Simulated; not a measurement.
**LuBi3: a trial structure relaxed**

The task: take a trial cell of LuBi3 to zero force and stress.

Program: an electronic-structure code. Level of theory: DFT PBE, scalar-relativistic, plane waves, PAW. These are calculated values, not measurements.

## (1) Starting point

The structure is cubic, space group Fm-3m (No. 225). Conventional cell: a = 8.352 Å, b = 8.352 Å, c = 8.352 Å, α = 90.00°, β = 90.00°, γ = 90.00°. Lu (site symmetry m-3m) is surrounded by 8 Bi at 3.62 Å. Around Bi (site symmetry m-3m) lie 8 Bi at 3.62 Å. Bi (site symmetry -43m) has 4 Lu at 3.62 Å and 4 Bi at 3.62 Å in its first shell of neighbours.

As a file:

```
Lu Bi
1.0
     0.00000    4.17595    4.17595
     4.17595    0.00000    4.17595
     4.17595    4.17595    0.00000
Lu Bi
1 3
Direct
  0.00000 0.00000 0.00000
  0.50000 0.50000 0.50000
  0.25000 0.25000 0.25000
  0.75000 0.75000 0.75000
```

The cell is invented: species swapped into a database cell of PrMg3 (Fm-3m, No. 225), with Lu on the Pr sites and Bi on the Mg sites. Lengths come from tabulated atomic sizes and are only a guess.

## (2) Probe: one point on a coarse mesh

File input.yaml:

```yaml
crystal:
  lattice:
    - [0.0, 4.17595095, 4.17595095]
    - [4.17595095, 0.0, 4.17595095]
    - [4.17595095, 4.17595095, 0.0]
  atoms:
    - { symbol: Lu, position: [0.0, 0.0, 0.0] }
    - { symbol: Bi, position: [0.5, 0.5, 0.5] }
    - { symbol: Bi, position: [0.25, 0.25, 0.25] }
    - { symbol: Bi, position: [0.75, 0.75, 0.75] }
basis:
  ecutwfc: 420
kpoints:
  mp_grid: { grid: [4, 4, 4] }
hamiltonian:
  xc: pbe
scf:
  occupations: { method: gaussian, width: 0.1 }
  lower_state_search: "off"
output:
  forces: true
  stress: true
  eigenvalues: true
```

On the command line:

```bash
> dft run input.yaml --threads 1 --pin off --max-ram 2560MiB --backend cpu --events-out ev --progress --plain --runs-dir out
```

Standard output, cut to the lines that bear on the results:

```text
Warning: RAYON_NUM_THREADS=1 ignored (pool sized by the plan → 1); use --threads N
[...]
Pseudopotentials: kind: paw
Pseudopotential: Lu, paw, valence charge 25, recommended cutoff 420 eV (normal), Lu.paw
Pseudopotential: Bi, paw, valence charge 15, recommended cutoff 420 eV (normal), Bi.paw
Functional definition: PBE
[...]
Crystal: 4 atoms, lattice volume = 145.645 Å³
Basis set: ecut = 420 eV, 2741 PW (Γ), exchange–correlation on 80×80×80 points (8 copies of the dense FFT grid, shifted against one another)
Bands: 42, of which v1, the nominal top of the filled ones, is band 35 counted from 1 (34 counted from 0)
Symmetry: 48 space group operations
Space group: Fm-3m (ITA 225), of the structure as read, at distance tolerance 5.3e-5 Å
k-points: 8 of 64
[...]
SCF iter   1: F=—  HF=-51921.879809 eV  |F-HF|=—  |Δ(HF+E_count)|=         —  Δρ=3.10e-3  dr2=4.47e-2  ethr=1.77e-3  ⟨swp⟩=6.8  Hψ=1291  notcnv=0
[...]
SCF iter   7: F=-51921.868473 eV  HF=-51921.868473 eV  |F-HF|=2.00e-8  |Δ(HF+E_count)|=   4.51e-7  Δρ=5.76e-6  dr2=3.97e-8  ethr=1.43e-10  ⟨swp⟩=12.2  Hψ=2329  notcnv=0
[...]
SCF converged after 7 iterations
Free energy (F): -51921.868473 eV
[...]
E sigma→0 (E₀):  -51921.861169 eV
Entropy (-TS):   -0.014608 eV (-3.652 meV/atom)
Fermi energy:    9.972351 eV
[...]
--- Forces (eV/Å), atoms counted from 1 ---
  atom   1  Lu     0.00000000    -0.00000000     0.00000000
  atom   2  Bi     0.00000000    -0.00000000    -0.00000000
  atom   3  Bi     0.00000000     0.00000000     0.00000000
  atom   4  Bi     0.00000000     0.00000000    -0.00000000
[...]
--- Stress (GPa, compression-positive) ---
       -6.408844       0.000000       0.000000
       -0.000000      -6.408844       0.000000
        0.000000      -0.000000      -6.408844
  P = ⅓ Tr σ = -6.4088 GPa (-64.088 kbar)
--- Band table (eV; the first three rows and the last of 8) ---
[...]
```

Run time: 2.9 s. Hardware: 1 thread of Intel Xeon at 2.70GHz, shared host; peak memory 0.43 GiB.

From the probe: pressure -6.4 GPa, largest force 0.00 eV/Å, gap on this mesh none (metal). A cheap, loose relaxation comes first.

## (3) A loose first relaxation

Edit input.yaml of step 2 so:

```diff
@@ -23 +23,6 @@
   eigenvalues: true
+relax:
+  adjacent_minimum: "off"
+  f_tol: 0.04
+  max_steps: 70
+  cell: { stress_tol: 0.4 }
```

On the command line:

```bash
> dft run input.yaml --threads 1 --pin off --max-ram 2560MiB --backend cpu --events-out ev --progress --plain --runs-dir out
```

Standard output:

```text
Warning: RAYON_NUM_THREADS=1 ignored (pool sized by the plan → 1); use --threads N
Engine: dft, x86_64-unknown-linux-gnu
[... 4 set-up lines as earlier in the session ...]
  parameter kappa = 0.804
  parameter beta = 0.06672455060314922
  exchange = pbe_x(kappa = kappa, mu = beta*pi^2/3)
  correlation = pbe_c(beta = beta)
Crystal: 4 atoms, lattice volume = 145.645 Å³
Basis set: ecut = 420 eV, 2741 PW (Γ), exchange–correlation on 80×80×80 points (8 copies of the dense FFT grid, shifted against one another)
Bands: 42, of which v1, the nominal top of the filled ones, is band 35 counted from 1 (34 counted from 0)
[... 2 set-up lines as earlier in the session ...]
k-points: 8 of 64
Non-local potential: Lu, projectors of the file, l = 0: 3, l = 1: 2, l = 2: 2, l = 3: 3
Non-local potential: Bi, projectors of the file, l = 0: 2, l = 1: 2, l = 2: 2, l = 3: 2
PAW form: soft (Blöchl's): semilocal exchange-correlation on the pseudo side does not see the compensation charge
PAW one-centre angular grid: Lu, 590 points (default); XC on 64 Gauss nodes
PAW one-centre angular grid: Bi, 590 points (default); XC on 64 Gauss nodes
Initial density: superposition of atomic densities (neutral atoms: chi_scale 0, normalization atom), corrected by the library's trained network
Initial wavefunctions: pseudopotential atomic-orbital guess
Functional: x = pbe(κ = 0.804, μ = 0.2195149727645171), c = pbe(β = 0.06672455060314922)
SCF iter   1: F=—  HF=-51921.879809 eV  |F-HF|=—  |Δ(HF+E_count)|=         —  Δρ=3.10e-3  dr2=4.47e-2  ethr=1.77e-3  ⟨swp⟩=6.8  Hψ=1291  notcnv=0
preconditioner: auto → Resta (q_TF=auto, 2.415 Å⁻¹)  ε∞=3.4  [insulator: Δε(μ)=0.233 eV  Ē_g=15.590 eV  σ=0.100 eV  W_gap=0.57  n_scr=26 (ndim 8)  ℏωp=24.2 eV  f_vac=0.000  D(μ)=2.76/eV (n_scr^D=14)  ε∞_Penn≈3.4]
SCF iter   2: F=—  HF=-51921.869069 eV  |F-HF|=—  |Δ(HF+E_count)|=   1.07e-2  Δρ=1.26e-3  dr2=3.03e-3  ethr=6.39e-5  ⟨swp⟩=2.4  Hψ=694  notcnv=0  defer=1
SCF iter   3: F=—  HF=-51921.868967 eV  |F-HF|=—  |Δ(HF+E_count)|=   1.02e-4  Δρ=8.20e-4  dr2=9.32e-4  ethr=4.33e-6  ⟨swp⟩=3.0  Hψ=668  notcnv=0  defer=1
SCF iter   4: F=—  HF=-51921.868383 eV  |F-HF|=—  |Δ(HF+E_count)|=   5.85e-4  Δρ=4.05e-4  dr2=2.35e-4  ethr=1.33e-6  ⟨swp⟩=2.8  Hψ=671  notcnv=0  defer=1
SCF iter   5: F=—  HF=-51921.868420 eV  |F-HF|=—  |Δ(HF+E_count)|=   3.76e-5  Δρ=7.67e-5  dr2=1.11e-5  ethr=3.36e-7  ⟨swp⟩=2.5  Hψ=633  notcnv=0  defer=2
SCF iter   6: F=—  HF=-51921.868473 eV  |F-HF|=—  |Δ(HF+E_count)|=   5.23e-5  Δρ=2.21e-5  dr2=7.32e-7  ethr=1.59e-8  ⟨swp⟩=2.2  Hψ=609  notcnv=0  defer=2
SCF iter   7: F=-51921.868473 eV  HF=-51921.868473 eV  |F-HF|=2.00e-8  |Δ(HF+E_count)|=   4.51e-7  Δρ=5.76e-6  dr2=3.97e-8  ethr=1.43e-10  ⟨swp⟩=12.2  Hψ=2329  notcnv=0
SCF 1 converged in 7 iterations: F = -51921.868473 eV  dr2 = 3.97e-8
relax step   1: F+E_penalty+E_count = -51921.86847321 eV  Δ(F+E_penalty+E_count) = +0.000e0 eV  max|allowed force component| = 1.272e-17 eV/Å  Δτ_max = 0.0000 Å  P = -6.409 GPa  Ω = 145.645 Å³  (7 SCF iters, dr2 threshold 1.00e-7 eV, accepted)
Crystal: 4 atoms, lattice volume = 125.366 Å³
Basis set: ecut = 420 eV, 2445 PW (Γ), exchange–correlation on 80×80×80 points (8 copies of the dense FFT grid, shifted against one another)
Initial density: handed on by an earlier stage of this run
Initial wavefunctions: those handed on with the density
iter 1 solved again at ethr=4.62e-4 eV; its pass at ethr=3.10e-3 eV (dr2=3.23e-1 eV) is discarded
SCF iter   1: F=—  HF=-51922.491850 eV  |F-HF|=—  |Δ(HF+E_count)|=         —  Δρ=8.22e-3  dr2=3.25e-1  ethr=4.62e-4  ⟨swp⟩=1.8  Hψ=2139  notcnv=0
preconditioner: auto → Resta (q_TF=auto, 2.476 Å⁻¹)  ε∞=3.7  [insulator: Δε(μ)=0.209 eV  Ē_g=15.841 eV  σ=0.100 eV  W_gap=0.65  n_scr=26 (ndim 8)  ℏωp=26.1 eV  f_vac=0.000  D(μ)=3.10/eV (n_scr^D=14)  ε∞_Penn≈3.7]
SCF iter   2: F=—  HF=-51922.412992 eV  |F-HF|=—  |Δ(HF+E_count)|=   7.89e-2  Δρ=2.34e-3  dr2=1.59e-2  ethr=4.62e-4  ⟨swp⟩=3.9  Hψ=678  notcnv=0
SCF iter   3: F=—  HF=-51922.408946 eV  |F-HF|=—  |Δ(HF+E_count)|=   4.05e-3  Δρ=1.01e-3  dr2=1.70e-3  ethr=2.27e-5  ⟨swp⟩=2.8  Hψ=692  notcnv=0
SCF iter   4: F=—  HF=-51922.406616 eV  |F-HF|=—  |Δ(HF+E_count)|=   2.33e-3  Δρ=7.53e-4  dr2=5.00e-4  ethr=2.43e-6  ⟨swp⟩=3.0  Hψ=826  notcnv=0
SCF iter   5: F=—  HF=-51922.407026 eV  |F-HF|=—  |Δ(HF+E_count)|=   4.10e-4  Δρ=3.15e-4  dr2=1.05e-4  ethr=7.15e-7  ⟨swp⟩=2.1  Hψ=609  notcnv=0
SCF iter   6: F=—  HF=-51922.406929 eV  |F-HF|=—  |Δ(HF+E_count)|=   9.70e-5  Δρ=5.54e-5  dr2=3.39e-6  ethr=1.50e-7  ⟨swp⟩=3.0  Hψ=694  notcnv=0
SCF iter   7: F=—  HF=-51922.406931 eV  |F-HF|=—  |Δ(HF+E_count)|=   1.95e-6  Δρ=3.41e-5  dr2=1.23e-6  ethr=5.71e-10  ⟨swp⟩=12.9  Hψ=2354  notcnv=0
SCF iter   8: F=-51922.406931 eV  HF=-51922.406931 eV  |F-HF|=9.89e-8  |Δ(HF+E_count)|=   1.03e-7  Δρ=7.47e-6  dr2=5.96e-8  ethr=5.71e-10  ⟨swp⟩=4.6  Hψ=1791  notcnv=0
SCF 2 converged in 8 iterations: F = -51922.406931 eV  dr2 = 5.96e-8
relax step   2: F+E_penalty+E_count = -51922.40693058 eV  Δ(F+E_penalty+E_count) = -5.385e-1 eV  max|allowed force component| = 5.898e-17 eV/Å  Δτ_max = 0.0000 Å  P = -1.258 GPa  Ω = 125.366 Å³  energy of the carried Pulay correction = +4.025e-3 eV  (8 SCF iters, dr2 threshold 4.00e-7 eV, accepted)
Crystal: 4 atoms, lattice volume = 121.251 Å³
Basis set: ecut = 420 eV, 2421 PW (Γ), exchange–correlation on 80×80×80 points (8 copies of the dense FFT grid, shifted against one another)
iter 1 solved again at ethr=2.52e-5 eV; its pass at ethr=3.10e-3 eV (dr2=1.76e-2 eV) is discarded
SCF iter   1: F=—  HF=-51922.423350 eV  |F-HF|=—  |Δ(HF+E_count)|=         —  Δρ=1.97e-3  dr2=1.81e-2  ethr=2.52e-5  ⟨swp⟩=2.1  Hψ=2097  notcnv=0
preconditioner: auto → Resta (q_TF=auto, 2.490 Å⁻¹)  ε∞=3.8  [insulator: Δε(μ)=0.164 eV  Ē_g=15.975 eV  σ=0.100 eV  W_gap=0.57  n_scr=26 (ndim 8)  ℏωp=26.6 eV  f_vac=0.000  D(μ)=3.01/eV (n_scr^D=14)  ε∞_Penn≈3.8]
SCF iter   2: F=—  HF=-51922.418838 eV  |F-HF|=—  |Δ(HF+E_count)|=   4.51e-3  Δρ=6.20e-4  dr2=1.27e-3  ethr=2.52e-5  ⟨swp⟩=2.5  Hψ=533  notcnv=0
SCF iter   3: F=—  HF=-51922.418571 eV  |F-HF|=—  |Δ(HF+E_count)|=   2.67e-4  Δρ=2.32e-4  dr2=7.91e-5  ethr=1.82e-6  ⟨swp⟩=2.6  Hψ=643  notcnv=0
SCF iter   4: F=—  HF=-51922.418386 eV  |F-HF|=—  |Δ(HF+E_count)|=   1.84e-4  Δρ=1.95e-4  dr2=3.08e-5  ethr=1.13e-7  ⟨swp⟩=3.0  Hψ=869  notcnv=0
SCF iter   5: F=—  HF=-51922.418413 eV  |F-HF|=—  |Δ(HF+E_count)|=   2.70e-5  Δρ=7.29e-5  dr2=7.09e-6  ethr=4.40e-8  ⟨swp⟩=2.9  Hψ=658  notcnv=0
SCF iter   6: F=-51922.418406 eV  HF=-51922.418406 eV  |F-HF|=8.91e-8  |Δ(HF+E_count)|=   7.27e-6  Δρ=1.42e-5  dr2=2.47e-7  ethr=5.71e-10  ⟨swp⟩=9.1  Hψ=2526  notcnv=0
SCF 3 converged in 6 iterations: F = -51922.418406 eV  dr2 = 2.47e-7
relax step   3: F+E_penalty+E_count = -51922.41840622 eV  Δ(F+E_penalty+E_count) = -1.148e-2 eV  max|allowed force component| = 7.517e-17 eV/Å  Δτ_max = 0.0000 Å  P = +0.486 GPa  Ω = 121.251 Å³  energy of the carried Pulay correction = +4.917e-3 eV  (6 SCF iters, dr2 threshold 4.00e-7 eV, accepted)
Crystal: 4 atoms, lattice volume = 122.371 Å³
iter 1 solved again at ethr=1.86e-6 eV; its pass at ethr=3.10e-3 eV (dr2=1.30e-3 eV) is discarded
SCF iter   1: F=—  HF=-51922.420122 eV  |F-HF|=—  |Δ(HF+E_count)|=         —  Δρ=5.50e-4  dr2=1.44e-3  ethr=1.86e-6  ⟨swp⟩=3.0  Hψ=1769  notcnv=0
preconditioner: auto → Kerker (q_TF=auto, 2.486 Å⁻¹)  [metal: Δε(μ)=0.131 eV  Ē_g=15.982 eV  σ=0.100 eV  W_gap=0.50  n_scr=26 (ndim 8)  ℏωp=26.4 eV  f_vac=0.000  D(μ)=2.89/eV (n_scr^D=14)]
SCF iter   2: F=—  HF=-51922.419860 eV  |F-HF|=—  |Δ(HF+E_count)|=   2.61e-4  Δρ=3.19e-4  dr2=4.95e-4  ethr=1.86e-6  ⟨swp⟩=2.0  Hψ=428  notcnv=0
preconditioner: auto → Resta (q_TF=auto, 2.486 Å⁻¹)  ε∞=3.7  [insulator: Δε(μ)=0.134 eV  Ē_g=15.981 eV  σ=0.100 eV  W_gap=0.50  n_scr=26 (ndim 8)  ℏωp=26.4 eV  f_vac=0.000  D(μ)=2.89/eV (n_scr^D=14)  ε∞_Penn≈3.7]
SCF iter   3: F=—  HF=-51922.419824 eV  |F-HF|=—  |Δ(HF+E_count)|=   3.64e-5  Δρ=1.68e-4  dr2=3.48e-5  ethr=7.07e-7  ⟨swp⟩=2.4  Hψ=575  notcnv=0
SCF iter   4: F=—  HF=-51922.419772 eV  |F-HF|=—  |Δ(HF+E_count)|=   5.20e-5  Δρ=5.26e-5  dr2=2.97e-6  ethr=4.97e-8  ⟨swp⟩=3.0  Hψ=790  notcnv=0
SCF iter   5: F=—  HF=-51922.419776 eV  |F-HF|=—  |Δ(HF+E_count)|=   3.69e-6  Δρ=4.10e-5  dr2=3.83e-6  ethr=5.71e-10  ⟨swp⟩=10.6  Hψ=2212  notcnv=0
SCF iter   6: F=-51922.419775 eV  HF=-51922.419775 eV  |F-HF|=5.30e-8  |Δ(HF+E_count)|=   9.81e-7  Δρ=6.76e-6  dr2=7.32e-8  ethr=5.71e-10  ⟨swp⟩=4.6  Hψ=1788  notcnv=0
SCF 4 converged in 6 iterations: F = -51922.419775 eV  dr2 = 7.32e-8
relax step   4: F+E_penalty+E_count = -51922.41977460 eV  Δ(F+E_penalty+E_count) = -1.368e-3 eV  max|allowed force component| = 5.551e-17 eV/Å  Δτ_max = 0.0000 Å  P = -0.020 GPa  Ω = 122.371 Å³  energy of the carried Pulay correction = +4.672e-3 eV  (6 SCF iters, dr2 threshold 4.00e-7 eV, accepted)
Initial wavefunctions: pseudopotential atomic-orbital guess (no wavefunctions were taken with the density)
iter 1 solved again at ethr=3.97e-8 eV; its pass at ethr=3.10e-3 eV (dr2=2.78e-5 eV) is discarded
SCF iter   1: F=—  HF=-51922.415744 eV  |F-HF|=—  |Δ(HF+E_count)|=         —  Δρ=2.07e-4  dr2=1.02e-5  ethr=3.97e-8  ⟨swp⟩=5.2  Hψ=2763  notcnv=0
preconditioner: auto → Resta (q_TF=auto, 2.486 Å⁻¹)  ε∞=3.7  [insulator: Δε(μ)=0.137 eV  Ē_g=15.976 eV  σ=0.100 eV  W_gap=0.51  n_scr=26 (ndim 8)  ℏωp=26.4 eV  f_vac=0.000  D(μ)=2.90/eV (n_scr^D=14)  ε∞_Penn≈3.7]
SCF iter   2: F=—  HF=-51922.415740 eV  |F-HF|=—  |Δ(HF+E_count)|=   3.55e-6  Δρ=1.10e-4  dr2=3.39e-6  ethr=1.45e-8  ⟨swp⟩=2.0  Hψ=573  notcnv=0
SCF iter   3: F=—  HF=-51922.415754 eV  |F-HF|=—  |Δ(HF+E_count)|=   1.39e-5  Δρ=5.13e-5  dr2=5.89e-7  ethr=4.85e-9  ⟨swp⟩=3.0  Hψ=659  notcnv=0
SCF iter   4: F=—  HF=-51922.415754 eV  |F-HF|=—  |Δ(HF+E_count)|=   2.68e-7  Δρ=1.18e-5  dr2=3.60e-8  ethr=8.41e-10  ⟨swp⟩=2.9  Hψ=654  notcnv=0
SCF iter   5: F=—  HF=-51922.415754 eV  |F-HF|=—  |Δ(HF+E_count)|=   4.42e-8  Δρ=2.01e-6  dr2=1.69e-9  ethr=3.66e-12  ⟨swp⟩=6.9  Hψ=2331  notcnv=0
SCF iter   6: F=-51922.415754 eV  HF=-51922.415754 eV  |F-HF|=9.46e-11  |Δ(HF+E_count)|=   1.07e-9  Δρ=3.67e-7  dr2=1.48e-10  ethr=2.41e-12  ⟨swp⟩=5.0  Hψ=1389  notcnv=0
SCF 5 converged in 6 iterations: F = -51922.415754 eV  dr2 = 1.48e-10
relax step   5: F+E_penalty+E_count = -51922.41575424 eV  Δ(F+E_penalty+E_count) = +4.020e-3 eV  max|allowed force component| = 5.551e-17 eV/Å  Δτ_max = 0.0000 Å  P = -0.035 GPa  Ω = 122.371 Å³  stress off target by 3.48e-2 GPa  SCF on the basis re-selected at this cell (its energy is not comparable with the rows above)  (6 SCF iters)
basis re-selected at this cell: Δ(F+E_penalty+E_count) = +4.020e-3 eV, ΔP = -0.015 GPa vs the last step (what re-selecting the basis moved, of the pressure what is left beyond the Pulay correction that the steps carried, after the strain that the cell walked since its last selection, with what the two solves' SCF thresholds leave and, on support functions, any second-order correction that the steps lacked; it is no measure of the basis error at this ecutwfc). This SCF's stress stands 3.48e-2 GPa from its target on what of the cell is left free (relax.cell.stress_tol is 4.00e-1 GPa) and its largest allowed force component is 5.55e-17 eV/Å (relax.f_tol is 4.00e-2 eV/Å): within both
SCF converged after 6 iterations
Free energy (F): -51922.415754 eV
Harris-Foulkes:  -51922.415754 eV  (|F-HF|=9.46e-11)
Internal energy: -51922.401240 eV  (E = F + TS)
E sigma→0 (E₀):  -51922.408497 eV
Entropy (-TS):   -0.014515 eV (-3.629 meV/atom)
Fermi energy:    12.564702 eV
--- Per-component energies (eV) ---
  E_band       = -274.005792
  E_kinetic    = 1322.503341
  E_local      = -11477.842879  (includes V_loc(G=0)·N_el)
  E_nonlocal   = 2255.575921
  E_hartree    = 4409.959984
  E_xc         = -671.228812
  E_vxc        = -690.099840  (∫ρ·V_xc dr)
  E_paw        = -39363.237958  (= ΣΔE_a)
  E_vpaw       = -504.062076  (= ΣTr[D̂ρ^β])
  E_aug_tail   = -0.001274  (compensation charges beyond the density's cutoff)
  E_ewald      = -8398.129564
  E_smearing   = -0.014515  (= −TS)
  E_closure    = -0.000000  (closes the sum)
  Σ components = -51922.415754   (vs F -51922.415754, Δ=0.00e0)
--- Forces (eV/Å), atoms counted from 1 ---
  atom   1  Lu    -0.00000000     0.00000000     0.00000000
  atom   2  Bi     0.00000000    -0.00000000     0.00000000
  atom   3  Bi    -0.00000000    -0.00000000     0.00000000
  atom   4  Bi     0.00000000     0.00000000    -0.00000000
  max |Σ_I F_I| component: 4.63e-18 eV/Å
--- Stress (GPa, compression-positive) ---
       -0.034821      -0.000000      -0.000000
       -0.000000      -0.034821      -0.000000
       -0.000000      -0.000000      -0.034821
  P = ⅓ Tr σ = -0.0348 GPa (-0.348 kbar)
--- Band table (eV; the first three rows and the last of 8) ---
  k-point 0: bands = ["-44.8935", "-15.5340", "-15.5340", "-15.5340", "-10.8396", "-10.8396", "-10.8396", "-10.8339", "-10.8339", "-10.1349", "-10.1349", "-10.1301", "-10.1301", "-10.1301", "-10.0991", "-10.0991", "-10.0991", "-10.0686", "-10.0686", "-0.5795", "2.7672", "3.4811", "6.3768", "6.3768", "6.3768", "6.3918", "6.3918", "6.3918", "6.4160", "9.4383", "9.4383", "9.4383", "10.2567", "10.2567", "10.2567", "13.1320", "13.1320", "13.1320", "13.2501", "13.2501", "13.8262", "16.8219"]
  k-point 1: bands = ["-44.8935", "-15.5346", "-15.5340", "-15.5340", "-10.8407", "-10.8407", "-10.8390", "-10.8325", "-10.8325", "-10.1273", "-10.1273", "-10.1258", "-10.1247", "-10.1247", "-10.1072", "-10.1018", "-10.1018", "-10.0785", "-10.0785", "-0.1940", "2.3635", "3.0442", "6.3792", "6.3792", "6.3851", "6.3901", "6.3901", "6.3919", "6.4024", "9.0564", "9.0564", "9.1163", "10.5303", "10.5303", "11.2235", "12.7704", "12.7704", "12.8143", "14.3316", "14.3316", "15.4944", "16.8945"]
  k-point 2: bands = ["-44.8935", "-15.5353", "-15.5341", "-15.5341", "-10.8419", "-10.8419", "-10.8382", "-10.8310", "-10.8310", "-10.1206", "-10.1206", "-10.1202", "-10.1170", "-10.1059", "-10.1059", "-10.1041", "-10.1041", "-10.1014", "-10.1014", "0.5307", "1.4801", "2.7901", "6.3815", "6.3815", "6.3880", "6.3892", "6.3892", "6.3920", "6.3987", "8.7872", "8.7872", "8.8472", "10.7271", "10.7271", "12.2031", "12.6614", "12.6614", "13.8889", "15.1382", "15.4758", "15.4758", "16.7862"]
  k-point 7: bands = ["-44.8935", "-15.5347", "-15.5347", "-15.5341", "-10.8431", "-10.8399", "-10.8399", "-10.8316", "-10.8300", "-10.1280", "-10.1267", "-10.1230", "-10.1230", "-10.1123", "-10.1111", "-10.1111", "-10.0988", "-10.0845", "-10.0845", "1.2036", "1.6938", "1.6938", "6.3812", "6.3831", "6.3844", "6.3844", "6.3888", "6.3888", "6.3924", "7.1789", "9.4661", "9.4661", "10.2864", "11.8748", "12.4350", "13.6327", "13.6327", "13.7663", "14.1516", "15.2534", "16.0752", "16.0752"]
--- Relaxed structure (4 steps of the walk, 4 accepted, 1 SCFs on fresh bases) ---
  F+E_penalty+E_count = -51922.41575424 eV   max|allowed force component| = 5.551e-17 eV/Å   (the final SCF, on the basis selected at the relaxed cell)
  cell:  # Å, volume = 122.3712 Å³
    - [-7.133520846053825e-34, 3.940486075175691, 3.940486075175691]
    - [3.940486075175691, 2.3884556404197962e-35, 3.940486075175691]
    - [3.940486075175691, 3.940486075175691, -1.2499584518196996e-33]
  atoms:
    - { symbol: Lu, position: [9.010727923593539e-35, -1.4457399184306194e-34, -1.1580932223025752e-34] }
    - { symbol: Bi, position: [0.49999999999999994, 0.49999999999999994, 0.49999999999999994] }
    - { symbol: Bi, position: [0.24999999999999997, 0.24999999999999997, 0.24999999999999997] }
    - { symbol: Bi, position: [0.7499999999999999, 0.7499999999999999, 0.7499999999999999] }
```

It took 16 s on 1 thread of Intel Xeon at 2.70GHz, shared host; peak memory 0.45 GiB.

Relaxation path:

```csv
step,energy from step 1 (eV/cell),largest force component (eV/Å),pressure (GPa),volume (Å³)
1,0.0000,0.0000,-6.41,145.65
2,-0.5385,0.0000,-1.26,125.37
3,-0.5499,0.0000,0.49,121.25
4,-0.5513,0.0000,-0.02,122.37
5,-0.5473,0.0000,-0.03,122.37
```

Step 1 is the start. Step 5 repeats the geometry before it on a plane-wave basis chosen anew for that cell, so its energy need not be comparable with the rows above.

Lengths and angles in the start's conventional setting:

|  | before | after | change |
| --- | --- | --- | --- |
| a (Å) | 8.352 | 7.881 | -5.6 % |
| b (Å) | 8.352 | 7.881 | -5.6 % |
| c (Å) | 8.352 | 7.881 | -5.6 % |
| volume (Å³/atom) | 36.41 | 30.59 | -16.0 % |
| shortest distance (Å) | 3.616 | 3.413 | -5.6 % |
| space group (0.01 Å) | Fm-3m | Fm-3m | same |

Forces and stress were held to the start's 48 operations: a distortion of lower symmetry was not tested.

(Part 1 of 2 ends here.)
